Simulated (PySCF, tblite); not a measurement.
# C4H8BBr2N: geometry, infrared bands and NMR shifts

Aim: predict the infrared bands and NMR shifts of C4H8BBr2N (`CC#[N+][B-](Br)(Br)CC`).

The runs use tblite 0.8.0 and PySCF 2.14.0, with density-fitted response routines of our own; the level of theory stands in each step. All values are computed, except where a source is named. Atoms count from 0, in the outputs and in this text.

## (1) The starting structure

16 atoms, charge 0, multiplicity 1; geometry from: force field or distance geometry start.

Bonds of the start (Å): C0–C1 1.47, C1–N2 1.15, N2–B3 1.49, B3–Br4 2.01, B3–Br5 2.02, B3–C6 1.61, C6–C7 1.53, C0–H8 1.11, C0–H9 1.10, C0–H10 1.12, C6–H11 1.10, C6–H12 1.12, C7–H13 1.11, C7–H14 1.12, C7–H15 1.10.

## (2) Optimising the geometry with GFN2-xTB

Job settings and geometry (Å):

```
{"job": {"kind": "relax", "xc": "GFN2-xTB", "basis": "xTB"}, "charge": 0, "multiplicity": 1}
C      2.714400     1.488000    -0.256100
C      1.668900     0.461700    -0.193800
N      0.865500    -0.363700    -0.124200
B     -0.196200    -1.402900    -0.063100
Br     0.164400    -2.789900    -1.468800
Br    -0.114600    -2.319600     1.740300
C     -1.655200    -0.760600    -0.307900
C     -1.978800     0.381100     0.664000
H      3.190300     1.463100    -1.254100
H      3.466200     1.303000     0.531000
H      2.240800     2.484200    -0.092300
H     -1.708800    -0.381500    -1.343400
H     -2.428000    -1.558800    -0.187000
H     -1.968200     0.019600     1.708700
H     -3.004300     0.772900     0.438000
H     -1.264000     1.212100     0.556200
```

Command:

```console
$ OMP_NUM_THREADS=1 python probes_run.py task.json out
```

One launch serves the whole session: the jobs run in the order shown.

The log of the run:

```text
step      E/eV     max force
  0    -680.43353    1.189
  1    -680.49399    1.671
  2    -680.49912    2.677
  3    -680.54408    0.331
  4    -680.55241    0.343
  5    -680.57515    0.319
  6    -680.58600    0.328
  7    -680.59830    0.258
  8    -680.60508    0.211
  9    -680.60997    0.154
 10    -680.61206    0.111
 11    -680.61329    0.111
 12    -680.61428    0.106
 13    -680.61528    0.088
 14    -680.61609    0.065
 15    -680.61663    0.047
 16    -680.61698    0.048
 17    -680.61727    0.051
 18    -680.61748    0.042
 19    -680.61764    0.030
 20    -680.61779    0.031
 21    -680.61795    0.043
 22    -680.61812    0.047
 23    -680.61826    0.032
 24    -680.61837    0.027
 25    -680.61847    0.023
 26    -680.61856    0.038
 27    -680.61867    0.043
 28    -680.61878    0.038
 29    -680.61893    0.039
 30    -680.61913    0.051
 31    -680.61939    0.067
 32    -680.61965    0.066
 33    -680.61987    0.051
 34    -680.62006    0.037
 35    -680.62021    0.036
 36    -680.62035    0.039
 37    -680.62049    0.042
 38    -680.62067    0.052
 39    -680.62092    0.065
 40    -680.62122    0.068
 41    -680.62152    0.048
 42    -680.62179    0.040
 43    -680.62207    0.046
 44    -680.62241    0.064
 45    -680.62279    0.066
 46    -680.62315    0.057
 47    -680.62342    0.041
 48    -680.62360    0.037
 49    -680.62374    0.042
 50    -680.62387    0.031
 51    -680.62400    0.031
 52    -680.62411    0.028
 53    -680.62420    0.029
 54    -680.62430    0.026
 55    -680.62440    0.025
 56    -680.62451    0.025
 57    -680.62462    0.022
 58    -680.62471    0.021
 59    -680.62478    0.019
 60    -680.62484    0.017
 61    -680.62488    0.013
 62    -680.62490    0.009
```

Step by step: (not every step is listed)

```
step  energy from step 0 (eV)  largest force (eV/Å)
   0                   0.0000                1.1895
   1                  -0.0605                1.6712
   2                  -0.0656                2.6771
   3                  -0.1105                0.3309
   4                  -0.1189                0.3426
   5                  -0.1416                0.3187
   6                  -0.1525                0.3276
   7                  -0.1648                0.2580
   8                  -0.1716                0.2113
  12                  -0.1807                0.1061
  16                  -0.1834                0.0479
  20                  -0.1843                0.0308
  24                  -0.1848                0.0267
  28                  -0.1852                0.0382
  32                  -0.1861                0.0659
  36                  -0.1868                0.0392
  40                  -0.1877                0.0680
  44                  -0.1889                0.0640
  48                  -0.1901                0.0366
  52                  -0.1906                0.0277
  56                  -0.1910                0.0247
  57                  -0.1911                0.0220
  58                  -0.1912                0.0207
  59                  -0.1912                0.0193
  60                  -0.1913                0.0170
  61                  -0.1913                0.0128
  62                  -0.1914                0.0091
```

Close pairs (by a distance rule), those that changed most:

```
  bond  before (Å)  after (Å)  change (Å)
 C0–C1       1.466      1.416      -0.050
C7–H14       1.121      1.088      -0.033
C0–H10       1.115      1.091      -0.024
C6–H12       1.118      1.094      -0.023
C7–H13       1.106      1.089      -0.017
 C0–H8       1.106      1.091      -0.015
 C0–H9       1.104      1.092      -0.013
C7–H15       1.101      1.090      -0.011
```

The final coordinates are the input of the step that follows.

## (3) Vibrational analysis with GFN2-xTB

Job settings and geometry (Å):

```
{"job": {"kind": "ir", "xc": "GFN2-xTB", "basis": "xTB"}, "charge": 0, "multiplicity": 1}
C      2.762233     1.402385    -0.253193
C      1.678967     0.491072    -0.225574
N      0.803399    -0.253820    -0.193009
B     -0.207302    -1.339060    -0.077351
Br     0.335769    -2.647803    -1.512552
Br     0.117115    -2.068695     1.773165
C     -1.703355    -0.758163    -0.301823
C     -2.099066     0.350108     0.676049
H      3.271199     1.338441    -1.216052
H      3.463103     1.148272     0.544053
H      2.396996     2.418900    -0.102094
H     -1.804643    -0.381552    -1.325308
H     -2.422727    -1.577378    -0.205491
H     -2.029197    -0.000824     1.704074
H     -3.123161     0.669930     0.496135
H     -1.446928     1.217133     0.566608
```

The log of the run:

```text
mode    cm-1     km/mol
  1      21.1      0.03
  2      44.9      5.30
  3      50.7      4.65
  4      76.3      1.65
  5     126.0      3.48
  6     131.1      2.69
  7     181.4      8.25
  8     248.0      6.55
  9     252.3      5.64
 10     260.5      6.31
 11     268.3      2.17
 12     349.3      6.12
 13     360.4      4.29
 14     435.5      5.30
 15     559.4      6.28
 16     641.2     11.39
 17     804.1     33.91
 18     889.1     62.26
 19     979.0      8.17
 20     983.1     10.16
 21    1029.7     15.35
 22    1044.9     11.80
 23    1071.9     53.81
 24    1080.0     12.65
 25    1252.0      0.62
 26    1310.3      3.59
 27    1358.6     69.82
 28    1381.3     21.85
 29    1382.0     20.29
 30    1422.8      4.00
 31    1494.0      1.70
 32    1508.2      2.89
 33    1512.7      6.20
 34    2378.2     39.51
 35    2940.4     32.93
 36    2964.1     32.07
 37    2996.7      4.34
 38    3000.3     35.32
 39    3001.9      4.15
 40    3006.4      6.10
 41    3025.6     42.88
 42    3032.5     20.89
```

The strongest bands and the atoms that carry them (share of the mass-weighted mode):

| cm⁻¹ | km/mol | atoms |
| --- | --- | --- |
| 804 | 33.9 | H11 22 %, H12 20 %, B3 15 %, C6 13 % |
| 889 | 62.3 | B3 57 %, C6 15 %, H14 12 % |
| 1072 | 53.8 | N2 29 %, C0 25 %, C1 12 % |
| 1359 | 69.8 | H9 26 %, H8 26 %, C0 26 %, H10 21 % |
| 2378 | 39.5 | C1 60 %, N2 39 % |
| 2940 | 32.9 | H11 75 %, H12 16 % |
| 3000 | 35.3 | H15 89 % |
| 3026 | 42.9 | H13 49 %, H14 42 % |

## (4) Shielding tensors: PBE0/pcSseg-1

The job, as its differences from that of step 3:

```diff
@@ -1,2 +1,2 @@
-{"job": {"kind": "ir", "xc": "GFN2-xTB", "basis": "xTB"}, "charge": 0, "multiplicity": 1}
+{"job": {"kind": "nmr", "xc": "PBE0", "basis": "pcSseg-1"}, "charge": 0, "multiplicity": 1}
 C      2.762233     1.402385    -0.253193
```

With the program's defaults for keys left out, this is: GIAO PBE0/pcSseg-1 NMR shielding, non-relativistic, gas phase.

The log of the run:

```text
coarse grid: 65464 points
cycle   1  E = -5383.6801398127  dE = -1.476e+00  |g| = 1.045e+00  |ddm| = 3.840e+00
cycle   2  E = -5383.5970532230  dE =  8.309e-02  |g| = 9.178e-01  |ddm| = 1.206e+00
cycle   3  E = -5383.6927531191  dE = -9.570e-02  |g| = 5.900e-01  |ddm| = 9.150e-01
cycle   4  E = -5383.7639366365  dE = -7.118e-02  |g| = 1.272e-01  |ddm| = 3.732e-01
cycle   5  E = -5383.7675040869  dE = -3.567e-03  |g| = 2.790e-02  |ddm| = 1.172e-01
cycle   6  E = -5383.7676721683  dE = -1.681e-04  |g| = 3.915e-03  |ddm| = 2.673e-02
cycle   7  E = -5383.7676738715  dE = -1.703e-06  |g| = 1.228e-03  |ddm| = 4.581e-03
final grid: 136160 points
cycle   8  E = -5383.7676357903  dE =  2.544e-07  |g| = 1.782e-03  |ddm| = 3.320e-03
cycle   9  E = -5383.7676339505  dE =  1.840e-06  |g| = 3.462e-03  |ddm| = 3.252e-03
cycle  10  E = -5383.7676363513  dE = -2.401e-06  |g| = 6.147e-04  |ddm| = 2.094e-03
cycle  11  E = -5383.7676364221  dE = -7.088e-08  |g| = 3.172e-05  |ddm| = 4.294e-04
cycle  12  E = -5383.7676364224  dE = -2.647e-10  |g| = 9.544e-06  |ddm| = 4.400e-05
converged SCF energy = -5383.7676364224

GIAO shielding tensors (ppm)
atom      isotropic    diamagn.    paramagn.     s11        s22        s33       span
  0 C      185.440     248.717     -63.277    177.123    177.442    201.755     24.631
  1 C       56.418     274.256    -217.837    -25.789    -14.396    209.440    235.230
  2 N       45.110     331.616    -286.506   -114.390   -105.209    354.928    469.318
  3 B      104.313     181.141     -76.827     83.725    110.153    119.062     35.337
  4 Br    2355.972    3124.545    -768.572   2028.161   2216.627   2823.128    794.967
  5 Br    2404.100    3124.835    -720.735   2029.734   2336.475   2846.091    816.357
  6 C      161.481     249.982     -88.500    150.435    160.444    173.566     23.131
  7 C      173.707     247.693     -73.986    166.110    168.466    186.545     20.435
  8 H       29.086      25.461       3.625     23.820     27.006     36.432     12.612
  9 H       28.981      25.759       3.221     23.746     27.353     35.844     12.097
 10 H       29.152      27.705       1.446     23.673     27.039     36.743     13.070
 11 H       30.757      31.581      -0.825     25.182     31.289     35.799     10.618
 12 H       30.491      29.603       0.888     25.966     30.163     35.344      9.378
 13 H       30.209      30.328      -0.119     24.299     31.719     34.609     10.310
 14 H       30.567      28.897       1.670     25.287     27.427     38.986     13.700
 15 H       31.269      32.852      -1.583     26.346     30.613     36.848     10.502
```

Run time: 87 s. Hardware: 1 thread of Arm Neoverse N1, shared host; peak memory 0.95 GiB.

Shifts follow as δ = σ(reference) − σ, with reference shieldings (ppm) from runs at the same level and on the same kind of geometry: ¹H TMS 31.72, ¹³C TMS 186.9, ¹⁵N NH3 267.7, ¹¹B BF3·OEt2 100.1, ⁷⁹Br HBr 2622. The references are single molecules in the gas phase, so shifts against H2O, NH3, PH3, H3PO4 or CFCl3 are not on the usual liquid scales and can be off by tens of ppm. Atoms listed in one row are averaged.

| atoms | environment | σ (ppm) | δ (ppm) | δ scaled to CDCl3 |
| --- | --- | --- | --- | --- |
| C1 | nitrilium-type carbon | 56.4 | 130.5 | 125.5 |
| C6 | sp3 CH2 bonded to B | 161.5 | 25.4 | 22.9 |
| C7 | methyl carbon | 173.7 | 13.2 | 11.0 |
| C0 | methyl carbon α to a nitrile | 185.4 | 1.5 | -0.5 |
| H8, H9, H10 | hydrogen on a methyl carbon α to a nitrile | 29.07 | 2.64 | 2.60 |
| H11, H12 | hydrogen on an sp3 CH2 bonded to B | 30.62 | 1.09 | 1.14 |
| H13, H14, H15 | hydrogen on a methyl carbon | 30.68 | 1.04 | 1.08 |
| N2 | donor nitrogen of a Lewis adduct | 45.1 | 222.6 | – |
| B3 | boron bonded to C, 2 Br, N | 104.3 | -4.2 | – |
| Br4, Br5 | bromine bonded to B | 2380 | 242 | – |

The scaled column applies a straight-line fit of computed shieldings to shifts measured in CDCl3, with any fitted terms for Cl, Br or S neighbours (root-mean-square error 0.16 ppm for H, 1.9 ppm for C).

The run also stored atomic charges by several schemes (e):

| atoms | Mulliken | IAO | Hirshfeld | ESP fit |
| --- | --- | --- | --- | --- |
| C0 | -0.17 | -0.46 | -0.05 | -0.57 |
| C1 | 0.23 | 0.29 | 0.21 | 0.54 |
| N2 | -0.31 | 0.00 | -0.01 | -0.20 |
| B3 | 0.52 | -0.01 | 0.08 | -0.17 |
| Br4, Br5 | -0.35 | -0.18 | -0.18 | -0.19 |
| C6 | -0.43 | -0.38 | -0.16 | 0.21 |
| C7 | -0.29 | -0.41 | -0.13 | -0.20 |

Mayer bond orders: C0–C1 1.06, C1–N2 2.66, N2–B3 0.66, B3–Br4 0.88, B3–Br5 0.89, B3–C6 0.96, C6–C7 1.06.

## (5) Summary of results

| quantity | value |
| --- | --- |
| strongest single infrared mode (GFN2-xTB) | 1359 cm⁻¹, 70 km/mol |
| zero-point energy (GFN2-xTB) | 72.7 kcal/mol |
| ¹³C shifts against TMS (PBE0/pcSseg-1) | 130.5, 25.4, 13.2, 1.5 ppm |
| ¹H shifts against TMS (PBE0/pcSseg-1, means over atoms taken as alike) | 2.64, 1.09, 1.04 ppm |
| ¹⁵N shifts against NH3 (PBE0/pcSseg-1) | 222.6 ppm |
| ¹¹B shifts against BF3·OEt2 (PBE0/pcSseg-1) | -4.2 ppm |
| ⁷⁹Br shifts against HBr (PBE0/pcSseg-1, means over atoms taken as alike) | 242 ppm |

In words: Relaxing lowered the energy by 0.191 eV in 62 steps; the close pair that moved most is C0–C1, from 1.466 to 1.416 Å. No mode is imaginary among the 42: a minimum at this level. The strongest single mode, at 1359 cm⁻¹, is spread over several atoms, H9, H8, C0, H10 among them. Unscaled tight-binding wavenumbers are off by several per cent, some by more. Its intensities can rank the bands wrongly. At PBE0/pcSseg-1: The largest span, 806 ppm, is at Br4, Br5, where the paramagnetic term is -745 ppm. Spin-orbit coupling is left out, which matters for shieldings and couplings at and beside the heavy atoms.
